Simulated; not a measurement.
# Os3W: a trial structure relaxed, part 2 of 3

Aim: relax Os3W from this start, Cu3Au (L1_2) type (Pm-3m, No. 221), and see where it ends.

DFT PBE, scalar-relativistic, plane waves, PAW.

**4. Relaxing cell and atoms**

Contents of input.yaml:

```yaml
crystal:
  lattice:
    - [3.8922296895, 0.0, 0.0]
    - [0.0, 3.8922296895, 0.0]
    - [0.0, 0.0, 3.8922296895]
  atoms:
    - { symbol: Os, position: [0.0, 0.5, 0.5] }
    - { symbol: Os, position: [0.5, 0.0, 0.5] }
    - { symbol: Os, position: [0.5, 0.5, 0.0] }
    - { symbol: W, position: [0.0, 0.0, 0.0] }
basis:
  ecutwfc: 420
kpoints:
  mp_grid: { grid: [12, 12, 12] }
hamiltonian:
  xc: pbe
scf:
  occupations: { method: gaussian, width: 0.1 }
output:
  forces: true
  stress: true
  eigenvalues: true
  write_density: true
  write_potential: true
  elf: true
  volumetric_format: npy
relax:
  adjacent_minimum: "off"
  f_tol: 0.01
  max_steps: 80
  cell: { stress_tol: 0.05 }
```

Started as:

```bash
$ dft run input.yaml --threads 1 --pin off --max-ram 2560MiB --backend cpu --events-out ev --progress --plain --runs-dir out
```

Log, shortened:

```text
Warning: RAYON_NUM_THREADS=1 ignored (pool sized by the plan → 1); use --threads N
[...]
Pseudopotentials: kind: paw
Pseudopotential: Os, paw, valence charge 16, recommended cutoff 420 eV (normal), Os.paw
Pseudopotential: W, paw, valence charge 14, recommended cutoff 420 eV (normal), W.paw
Functional definition: PBE
[...]
Crystal: 4 atoms, lattice volume = 58.965 Å³
[...]
  cell:  # Å, volume = 58.9821 Å³
    - [3.8926029628068797, 5.416677968589101e-35, 0.0]
    - [5.416677968589101e-35, 3.8926029628068797, 0.0]
    - [0.0, 0.0, 3.8926029628068797]
  atoms:
    - { symbol: Os, position: [-1.1658599665422157e-47, 0.5, 0.5] }
    - { symbol: Os, position: [0.5, 6.827577451930514e-48, 0.5] }
    - { symbol: Os, position: [0.5, 0.5, 7.969294686248233e-48] }
    - { symbol: W, position: [-3.7912747514725054e-47, -1.0049514990379205e-47, -7.031730605513148e-48] }
```

Wall time 40 s (1 thread of Arm Neoverse V2, shared host); peak memory 0.43 GiB.

Step by step:

```csv
step,energy from step 1 (eV/cell),largest force component (eV/Å),pressure (GPa),volume (Å³)
1,0.0000,0.0000,0.11,58.97
2,0.0001,0.0000,-0.26,59.02
3,0.0000,0.0000,0.00,58.98
4,0.0000,0.0000,0.00,58.98
```

Step 1 is the start. Step 4 repeats the geometry before it on a plane-wave basis chosen anew for that cell, so its energy need not be comparable with the rows above. Step 2 was tried and not accepted.

|  | before | after | change |
| --- | --- | --- | --- |
| a (Å) | 3.892 | 3.893 | 0.0 % |
| b (Å) | 3.892 | 3.893 | 0.0 % |
| c (Å) | 3.892 | 3.893 | 0.0 % |
| volume (Å³/atom) | 14.74 | 14.75 | 0.0 % |
| shortest distance (Å) | 2.752 | 2.752 | 0.0 % |
| space group (0.01 Å) | Pm-3m | Pm-3m | same |

The run keeps the 48 symmetry operations of the start, so it could not have lowered the symmetry.

Density in a lattice plane of the grid's cell (edges 3.89 and 3.89 Å, at 0.000 of the third edge), which holds Os and W.

Ten even steps from ' ' (0.20 e/Å³) to '@' (7.93 e/Å³):
```
++****++--..                          ..--++****
****++==::..                          ..::==++**
====--::..                              ..::--==
::......                                  ......
                                                
                  ....::::::....                
                ..::==++++++==::..              
              ..::++##%%@@%%##++::..            
              ..==**%%@@@@@@%%**==..            
              ::==##@@@@@@@@@@##==::            
              ..==**%%@@@@@@%%**==..            
              ..::++##%%@@%%##++::..            
                ..::==++++++==::..              
                  ....::::::....                
                                                
::......                                  ......
====--::..                              ..::--==
****++==::..                          ..::==++**
++****++--..                          ..--++****
==++**++--..                          ..--++**++
```
Columns run along the first of these edges and rows up along the second, over one cell in 24 and 20 even steps from the bottom left corner. Atoms in the plane (fractional): Os at (0.50, 0.50), W at (1.00, 1.00).

ELF in the same plane.

Ten even steps from '0' (0.00) to '9' (0.71):
```
137986222333333322268973
789975223444344432257998
999853334444344443335899
765433455443334455433456
222234554444444445543222
122345545566766554554322
233445456899999865454433
334444457999999975444443
333433468987578986433433
333333468975357986433333
333433468987578986433433
334444457999999975444443
233445456899999865454433
122345545566766554554322
222234554444444445543222
765433455443334455433456
999853334444344443335899
789975223444344432257998
137986222333333322268973
015896222333333322269851
```
Columns run along the first of these edges and rows up along the second, over one cell in 24 and 20 even steps from the bottom left corner. Atoms in the plane (fractional): Os at (0.50, 0.50), W at (1.00, 1.00).

Both are smooth fields of the valence electrons: close to the nuclei they are not physical.

**5. Stability test: the unmoved cell on a coarse mesh**

Contents of input.yaml:

```yaml
crystal:
  lattice:
    - [-3.8926029628, 0.0, 0.0]
    - [0.0, 0.0, -3.8926029628]
    - [0.0, -7.7852059256, 0.0]
  atoms:
    - { symbol: Os, position: [0.0, 0.5, 0.75] }
    - { symbol: Os, position: [1.0, 0.5, 0.25] }
    - { symbol: Os, position: [0.5, 0.5, 1.0] }
    - { symbol: Os, position: [0.5, 0.5, 0.5] }
    - { symbol: Os, position: [0.5, 1.0, 0.75] }
    - { symbol: Os, position: [0.5, 1.0, 0.25] }
    - { symbol: W, position: [0.0, 0.0, 0.5] }
    - { symbol: W, position: [0.0, 0.0, 0.0] }
basis:
  ecutwfc: 420
kpoints:
  mp_grid: { grid: [6, 6, 4] }
hamiltonian:
  xc: pbe
scf:
  occupations: { method: gaussian, width: 0.1 }
output:
  forces: true
  stress: true
  eigenvalues: true
```

Started as:

```bash
$ dft run input.yaml --threads 1 --pin off --max-ram 2560MiB --backend cpu --events-out ev --progress --plain --runs-dir out
```

Log, shortened:

```text
[...]
SCF converged after 6 iterations
Free energy (F): -89076.823898 eV
[...]
E sigma→0 (E₀):  -89076.807804 eV
Entropy (-TS):   -0.032189 eV (-4.024 meV/atom)
Fermi energy:    24.252419 eV
[...]
--- Forces (eV/Å), atoms counted from 1 ---
  atom   1  Os     0.00000000     0.00000000     0.00000000
  atom   2  Os     0.00000000     0.00000000     0.00000000
  atom   3  Os    -0.00000000     0.00000000    -0.00000000
[...]
  atom   5  Os     0.00000000     0.00000000     0.00000000
  atom   6  Os     0.00000000     0.00000000     0.00000000
  atom   7  W     -0.00000000     0.00000000    -0.00000000
  atom   8  W     -0.00000000     0.00000000    -0.00000000
[...]
--- Stress (GPa, compression-positive) ---
       -0.276854       0.000000      -0.000000
        0.000000       0.817836       0.000000
        0.000000       0.000000      -0.276854
  P = ⅓ Tr σ = 0.0880 GPa (0.880 kbar)
--- Band table (eV; the first three rows and the last of 30) ---
[...]
```

Wall time 13 s (1 thread of Arm Neoverse V2, shared host); peak memory 0.49 GiB.

The cell is 2 times the relaxed one, so that distortions of longer period can show.

(Continued in part 3 of 3.)
